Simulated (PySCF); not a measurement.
# C₅H₈F₂O: a tour of settings, part 2 of 2

PySCF 2.14.0. Atoms count from 0. The steps go on from the part before.

## 5. J couplings: X3LYP/6-31++G** in dichloromethane

The job: settings as JSON, then the geometry in Å.

```
{"job": {"kind": "j", "xc": "X3LYP", "basis": "6-31++G**", "solvent": "dichloromethane", "grid": 4}, "charge": 0, "multiplicity": 1}
C     -2.583583    -0.270981    -0.287336
C     -1.248218     0.438935    -0.208365
F     -0.866277     0.863767    -1.457599
F     -1.385213     1.618915     0.484553
O     -0.311594    -0.342799     0.352789
C      0.978563     0.231586     0.497449
C      2.114171    -0.729752     0.607595
C      1.960225     0.108770    -0.626914
H     -3.318891     0.402912    -0.717815
H     -2.475623    -1.152998    -0.910574
H     -2.883881    -0.561784     0.714323
H      0.968479     1.131650     1.101696
H      1.872542    -1.777855     0.535103
H      2.905377    -0.500575     1.303594
H      2.641545     0.928084    -0.794292
H      1.624779    -0.378931    -1.528474
```

Level: X3LYP/6-31++G** indirect spin-spin coupling, non-relativistic, IEF-PCM dichloromethane.

The log of the run:

```text
coarse grid: 13648 points
cycle   1  E = -469.9737653259  dE =  1.222e+00  |g| = 8.855e-01  |ddm| = 4.359e+00
cycle   2  E = -469.8458158151  dE =  1.279e-01  |g| = 1.261e+00  |ddm| = 3.332e+00
cycle   3  E = -470.1203482482  dE = -2.745e-01  |g| = 7.492e-02  |ddm| = 1.956e+00
cycle   4  E = -470.1213389567  dE = -9.907e-04  |g| = 3.483e-02  |ddm| = 2.013e-01
cycle   5  E = -470.1216177774  dE = -2.788e-04  |g| = 4.882e-03  |ddm| = 7.456e-02
cycle   6  E = -470.1216225514  dE = -4.774e-06  |g| = 1.846e-03  |ddm| = 1.556e-02
final grid: 354640 points
cycle   7  E = -470.0823310128  dE = -3.658e-05  |g| = 8.794e-03  |ddm| = 1.012e-01
cycle   8  E = -470.0823189979  dE =  1.201e-05  |g| = 1.208e-02  |ddm| = 4.381e-02
cycle   9  E = -470.0823467777  dE = -2.778e-05  |g| = 6.676e-04  |ddm| = 2.223e-02
cycle  10  E = -470.0823468618  dE = -8.418e-08  |g| = 2.082e-04  |ddm| = 1.971e-03
cycle  11  E = -470.0823468707  dE = -8.910e-09  |g| = 3.648e-05  |ddm| = 7.177e-04
cycle  12  E = -470.0823468710  dE = -2.344e-10  |g| = 1.813e-05  |ddm| = 8.039e-05
converged SCF energy = -470.0823468710

Indirect spin-spin couplings (Hz)
  i      j    bonds     total        FC       PSO       DSO        SD
  0 C    1 C    1     76.845    77.759    -1.274     0.360         -
  0 C    2 F    2     27.927    31.171    -3.602     0.036     0.323
  0 C    3 F    2     28.369    31.558    -3.528     0.030     0.308
  0 C    4 O    2    -10.218   -10.420     0.224    -0.023         -
  0 C    5 C    3      2.782     2.819     0.046    -0.083         -
  0 C    8 H    1    151.804   150.244     0.736     0.823         -
  0 C    9 H    1    150.072   148.512     0.740     0.820         -
  0 C   10 H    1    150.073   148.515     0.739     0.818         -
  0 C   15 H    5      0.259     0.292     0.087    -0.120         -
  1 C    2 F    1   -236.925  -230.614   -16.749     1.491     8.946
  1 C    3 F    1   -234.286  -228.579   -16.263     1.477     9.079
  1 C    4 O    1     14.940    10.945     4.234    -0.239         -
  1 C    5 C    2     -2.855    -2.762    -0.152     0.059         -
  1 C    6 C    3      3.588     3.595     0.059    -0.066         -
  1 C    7 C    3      0.604     0.632    -0.027    -0.001         -
  1 C    8 H    2     -5.127    -5.173    -0.209     0.256         -
  1 C    9 H    2     -2.878    -2.975    -0.179     0.275         -
  1 C   10 H    2     -2.915    -3.009    -0.180     0.274         -
  1 C   11 H    3      0.802     0.869    -0.197     0.130         -
  1 C   12 H    4     -0.493    -0.446     0.146    -0.194         -
  1 C   13 H    4      0.260     0.358     0.222    -0.320         -
  2 F    3 F    2    145.679   136.481   -32.597     0.189    41.606
  2 F    4 O    2     -3.965    -5.260     4.623    -0.032    -3.297
  2 F    5 C    3      6.081     6.589    -0.616     0.162    -0.054
  2 F    6 C    4      0.617     0.770     0.186    -0.202    -0.136
  2 F    7 C    4      0.491     0.839    -0.448     0.207    -0.108
  2 F    8 H    3      2.779     3.577    -0.549     0.182    -0.431
  2 F    9 H    3      0.418     0.720    -0.040     0.109    -0.372
  2 F   10 H    3     31.645    33.470     0.235    -1.988    -0.072
  2 F   11 H    4      0.678     1.025     0.294    -0.339    -0.302
  2 F   12 H    5     -0.556    -0.079     0.269    -0.664    -0.081
  2 F   13 H    5      0.186     0.683     0.663    -1.112    -0.048
  2 F   15 H    5      3.257     3.154    -1.304     1.383     0.023
  3 F    4 O    2     -4.263    -6.049     4.998    -0.028    -3.184
  3 F    5 C    3      8.455     9.186    -0.953     0.184     0.039
  3 F    8 H    3      3.685     4.522    -0.587     0.228    -0.478
  3 F    9 H    3     31.722    33.540     0.256    -2.001    -0.073
  3 F   10 H    3     -0.282     0.018     0.017     0.017    -0.334
  3 F   11 H    4      0.690     0.795    -1.451     1.623    -0.277
  3 F   12 H    5      0.244     0.791     0.529    -1.083     0.007
  3 F   13 H    5     -0.396     0.036     0.387    -0.788    -0.031
  3 F   14 H    5      0.217     0.553     0.215    -0.476    -0.075
  3 F   15 H    5     -0.377    -0.007     0.632    -0.895    -0.106
  4 O    5 C    1     10.837    11.729    -0.699    -0.193         -
  4 O    6 C    2     -5.452    -5.489     0.054    -0.017         -
  4 O    7 C    2      0.064    -0.003     0.076    -0.009         -
  4 O    8 H    3     -8.427    -8.588    -0.085     0.247         -
  4 O    9 H    3     -0.684    -0.609     0.007    -0.082         -
  4 O   10 H    3     -0.961    -0.888     0.020    -0.094         -
  4 O   11 H    2     -3.205    -2.834    -0.379     0.009         -
  4 O   12 H    3     -3.223    -3.029    -0.048    -0.146         -
  4 O   13 H    3     -3.116    -3.177    -0.116     0.178         -
  4 O   14 H    3     -0.010    -0.140    -0.076     0.206         -
  4 O   15 H    3     -3.186    -3.127     0.041    -0.100         -
  5 C    6 C    1     31.126    31.858    -0.984     0.252         -
  5 C    7 C    1     27.075    27.818    -1.003     0.259         -
  5 C    8 H    4      2.121     2.264     0.236    -0.379         -
  5 C    9 H    4     -0.311    -0.207     0.164    -0.268         -
  5 C   10 H    4     -0.232    -0.133     0.150    -0.249         -
  5 C   11 H    1    200.150   199.199    -0.370     1.322         -
  5 C   12 H    2     -3.657    -3.646     0.145    -0.157         -
  5 C   13 H    2     -0.420    -0.467     0.222    -0.174         -
  5 C   14 H    2     -0.553    -0.610     0.206    -0.148         -
  5 C   15 H    2     -3.248    -3.235     0.110    -0.124         -
  6 C    7 C    1     25.215    25.459    -0.440     0.197         -
  6 C   11 H    2     -0.959    -0.897     0.197    -0.259         -
  6 C   12 H    1    176.276   174.813     0.586     0.877         -
  6 C   13 H    1    175.535   174.080     0.626     0.829         -
  6 C   14 H    2     -2.707    -2.762     0.389    -0.334         -
  6 C   15 H    2     -2.514    -2.541     0.308    -0.281         -
  7 C    8 H    5     -0.150    -0.073     0.190    -0.267         -
  7 C   11 H    2      0.541     0.608     0.159    -0.227         -
  7 C   12 H    2     -2.538    -2.570     0.323    -0.292         -
  7 C   13 H    2     -2.777    -2.833     0.391    -0.334         -
  7 C   14 H    1    174.045   172.578     0.597     0.870         -
  7 C   15 H    1    179.651   178.190     0.520     0.940         -
  8 H    9 H    2    -14.739   -14.245     1.892    -2.386         -
  8 H   10 H    2    -14.675   -14.176     1.896    -2.395         -
  8 H   11 H    5     -0.500    -0.086     0.921    -1.335         -
  8 H   12 H    6     -0.211     0.072     0.661    -0.944         -
  8 H   13 H    6     -0.229     0.105     0.786    -1.120         -
  8 H   14 H    6     -0.277     0.042     0.720    -1.039         -
  8 H   15 H    6     -0.159     0.088     0.546    -0.793         -
  9 H   10 H    2    -15.370   -14.889     1.896    -2.376         -
  9 H   11 H    5     -0.291     0.169     1.055    -1.515         -
  9 H   13 H    6     -0.276    -0.005     0.646    -0.917         -
  9 H   14 H    6     -0.297    -0.005     0.658    -0.950         -
 10 H   11 H    5     -0.209     0.039     0.546    -0.794         -
 10 H   13 H    6     -0.239    -0.007     0.541    -0.773         -
 10 H   14 H    6     -0.325     0.023     0.810    -1.158         -
 10 H   15 H    6     -0.298    -0.030     0.618    -0.886         -
 11 H   12 H    3      1.649     2.484     1.745    -2.581         -
 11 H   13 H    3      6.821     6.790     0.148    -0.117         -
 11 H   14 H    3      5.866     5.801     0.085    -0.021         -
 11 H   15 H    3      1.506     2.314     1.688    -2.496         -
 12 H   13 H    2     -8.984    -8.261     2.253    -2.976         -
 12 H   14 H    3      6.313     7.152     1.906    -2.745         -
 12 H   15 H    3     11.188    11.136     0.165    -0.113         -
 13 H   14 H    3     10.147    10.205     0.385    -0.443         -
 13 H   15 H    3      6.081     6.905     1.876    -2.699         -
 14 H   15 H    2     -9.070    -8.430     2.119    -2.759         -
```

It took 42 s on 1 thread of Arm Neoverse V2, shared host; peak memory 0.93 GiB.

This basis has no tight s functions, so the Fermi-contact terms are rough.

Key values: J(C1,F2) -235.6 Hz, J(C5,H11) 200.2 Hz, J(C6,H12) 178.0 Hz (means over like pairs).

## 6. Shielding tensors: revPBE/IGLO-II

The job, as its differences from that of step 5:

```diff
@@ -1,2 +1,2 @@
-{"job": {"kind": "j", "xc": "X3LYP", "basis": "6-31++G**", "solvent": "dichloromethane", "grid": 4}, "charge": 0, "multiplicity": 1}
+{"job": {"kind": "nmr", "xc": "revPBE", "basis": "IGLO-II", "pop": true, "scf": {"guess": "huckel"}, "grid": 3}, "charge": 0, "multiplicity": 1}
 C     -2.583583    -0.270981    -0.287336
```

Level: GIAO revPBE/IGLO-II NMR shielding, non-relativistic, gas phase.

The log of the run:

```text
final grid: 191664 points
cycle   1  E = -453.6929147614  dE =  1.278e+01  |g| = 8.841e+00  |ddm| = 7.149e+00
cycle   2  E = -404.2729180304  dE =  4.942e+01  |g| = 1.272e+01  |ddm| = 4.195e+01
cycle   3  E = -415.8263721972  dE = -1.155e+01  |g| = 9.289e+00  |ddm| = 5.328e+01
cycle   4  E = -422.4966717700  dE = -6.670e+00  |g| = 9.166e+00  |ddm| = 3.798e+01
cycle   5  E = -468.4586355462  dE = -4.596e+01  |g| = 2.975e+00  |ddm| = 1.432e+01
cycle   6  E = -468.6367535444  dE = -1.781e-01  |g| = 2.690e+00  |ddm| = 4.211e+00
cycle   7  E = -470.1595430932  dE = -1.523e+00  |g| = 5.310e-01  |ddm| = 2.811e+00
cycle   8  E = -470.1923176337  dE = -3.277e-02  |g| = 3.590e-01  |ddm| = 5.333e-01
cycle   9  E = -470.2115878946  dE = -1.927e-02  |g| = 1.308e-01  |ddm| = 3.527e-01
cycle  10  E = -470.2148307706  dE = -3.243e-03  |g| = 4.375e-02  |ddm| = 1.066e-01
cycle  11  E = -470.2152081159  dE = -3.773e-04  |g| = 1.836e-02  |ddm| = 3.697e-02
cycle  12  E = -470.2152648039  dE = -5.669e-05  |g| = 8.042e-03  |ddm| = 1.539e-02
cycle  13  E = -470.2152746908  dE = -9.887e-06  |g| = 1.731e-03  |ddm| = 6.247e-03
cycle  14  E = -470.2152749263  dE = -2.355e-07  |g| = 1.489e-03  |ddm| = 1.936e-03
cycle  15  E = -470.2152752776  dE = -3.513e-07  |g| = 1.280e-04  |ddm| = 9.554e-04
cycle  16  E = -470.2152752799  dE = -2.291e-09  |g| = 7.641e-05  |ddm| = 1.577e-04
cycle  17  E = -470.2152752810  dE = -1.074e-09  |g| = 3.385e-05  |ddm| = 6.910e-05
cycle  18  E = -470.2152752811  dE = -1.613e-10  |g| = 1.462e-05  |ddm| = 2.974e-05
converged SCF energy = -470.2152752811

GIAO shielding tensors (ppm)
atom      isotropic    diamagn.    paramagn.     s11        s22        s33       span
  0 C      159.932     247.633     -87.701    144.644    145.876    189.277     44.633
  1 C       47.977     237.483    -189.506     35.677     52.442     55.813     20.136
  2 F      244.541     477.218    -232.677    138.016    270.700    324.906    186.890
  3 F      247.280     475.593    -228.313    136.488    267.310    338.043    201.555
  4 O      195.073     395.621    -200.548    160.418    200.591    224.208     63.790
  5 C      133.292     241.079    -107.786     84.298    108.476    207.102    122.804
  6 C      179.247     256.336     -77.089    150.617    174.246    212.877     62.260
  7 C      174.970     253.134     -78.164    143.387    172.525    209.000     65.613
  8 H       30.549      29.023       1.526     27.015     28.670     35.961      8.946
  9 H       30.717      30.460       0.256     26.947     29.484     35.719      8.772
 10 H       30.627      29.938       0.690     26.923     29.166     35.793      8.869
 11 H       28.157      30.444      -2.287     21.684     28.490     34.298     12.614
 12 H       31.531      32.381      -0.850     26.393     29.223     38.977     12.584
 13 H       31.685      31.198       0.488     26.197     27.590     41.269     15.072
 14 H       31.602      31.481       0.121     26.777     27.213     40.815     14.038
 15 H       31.309      32.396      -1.087     27.062     29.049     37.815     10.752
```

It took 47 s on 1 thread of Arm Neoverse V2, shared host; peak memory 0.7 GiB.

The references, computed at this level on geometries of the same kind, shield at (ppm): 1H TMS 32.16, 13C TMS 185.0, 19F CFCl3 151.6, 17O H2O 334.4. Their shielding less the atom's gives the shift. The references are single molecules in the gas phase, so shifts against H2O, NH3, PH3, H3PO4 or CFCl3 are not on the usual liquid scales and can be off by tens of ppm. Atoms listed in one row are averaged.

| atoms | environment | σ (ppm) | δ (ppm) |
| --- | --- | --- | --- |
| C1 | fully substituted sp3 carbon bonded to 2 F and O | 48.0 | 137.1 |
| C5 | three-membered-ring carbon | 133.3 | 51.8 |
| C0 | methyl carbon | 159.9 | 25.1 |
| C6, C7 | three-membered-ring carbon | 177.1 | 7.9 |
| H11 | hydrogen on a three-membered-ring carbon | 28.16 | 4.00 |
| H8, H9, H10 | hydrogen on a methyl carbon | 30.63 | 1.53 |
| H12, H15 | hydrogen on a three-membered-ring carbon | 31.42 | 0.74 |
| H13, H14 | hydrogen on a three-membered-ring carbon | 31.64 | 0.52 |
| F2, F3 | fluorine of a CF2 group | 245.9 | -94.3 |
| O4 | ether oxygen | 195.1 | 139.3 |

Charges from the same density, by scheme (e):

| atoms | Mulliken | IAO | Hirshfeld | ESP fit |
| --- | --- | --- | --- | --- |
| C0 | -0.27 | -0.46 | -0.12 | -0.59 |
| C1 | 0.66 | 0.69 | 0.23 | 0.74 |
| F2, F3 | -0.26 | -0.31 | -0.11 | -0.27 |
| O4 | -0.36 | -0.34 | -0.12 | -0.33 |
| C5 | 0.08 | 0.04 | 0.02 | 0.06 |
| C6, C7 | -0.22 | -0.31 | -0.09 | -0.33 |

Mayer bond orders: C0–C1 0.94, C1–F2 1.00, C1–F3 0.98, C1–O4 1.07, O4–C5 0.93, C5–C6 0.93, C6–C7 0.93, C7–C5 0.91.

Ring of atoms C5, C6, C7: NICS(0) -39.6, NICS(1) -8.1, NICS(1)zz -19.9 ppm (means of both faces; NICS(1) differs between them: -9.2 and -7.1).

The two faces differ (NICS(1)zz -23.4 and -16.4 ppm).

In rings of three or four atoms NICS is ruled by the nearby σ bonds, so it says little on aromaticity.

## 7. Run by run: spin-spin couplings

Couplings (Hz), each a mean over the pairs like the one named, with basis size and wall time:

| run | C1–F2 | F2–F3 | C5–H11 | C6–H13 | C6–H12 | C0–H8 | C0–C1 | functions | time |
| --- | --- | --- | --- | --- | --- | --- | --- | --- | --- |
| BHandHLYP/MINI | -305.2 | 257.5 | 100.1 | 90.1 | 89.8 | 75.1 | 31.7 | 48 | 5.2 s |
| X3LYP/6-31++G** in dichloromethane | -235.6 | 145.7 | 200.2 | 174.8 | 178.0 | 150.6 | 76.8 | 192 | 42 s |

## 8. What came out

What follows sums up all 2 parts.

| quantity | value |
| --- | --- |
| largest coupling of the table (BHandHLYP/MINI) | 1J(C,F) C1–F2, -305.2 Hz |
| 13C shifts against TMS (revPBE/IGLO-II, means over atoms taken as alike) | 137.1, 51.8, 25.1, 7.9 ppm |
| 1H shifts against TMS (revPBE/IGLO-II, means over atoms taken as alike) | 4.00, 1.53, 0.74, 0.52 ppm |
| 19F shifts against CFCl3 (revPBE/IGLO-II, means over atoms taken as alike) | -94.3 ppm |
| 17O shifts against H2O (revPBE/IGLO-II) | 139.3 ppm |
| range of J(C1,F2), mean over like pairs | -305.2 to -235.6 Hz |
| property runs in this session | 5, of which 2 failed and 1 gave unsound results |

**Reading.** Single values in the summary come from the first run of each kind that ended normally (BHandHLYP/MINI; revPBE/IGLO-II), which need not be the best level. A minimal basis gives no usable values, so read them as a test of settings alone. Of the pairs tabulated at BHandHLYP/MINI, C1–F2 (mean over like pairs) couples most strongly (-305.2 Hz; Fermi contact -278.3 Hz). Couplings across rotatable bonds belong to this one conformer; where others are populated, the observed values are averages. Density functionals describe couplings to fluorine poorly, F–F couplings above all, so those rows are rough. At revPBE/IGLO-II: The largest span, 194 ppm, is at F2, F3, where the paramagnetic term is -230 ppm. The coupling C1–F2, as a mean over pairs of its kind, runs from -305.2 Hz (BHandHLYP/MINI) to -235.6 Hz (X3LYP/6-31++G** in dichloromethane). Couplings from bases without tight functions are rough.
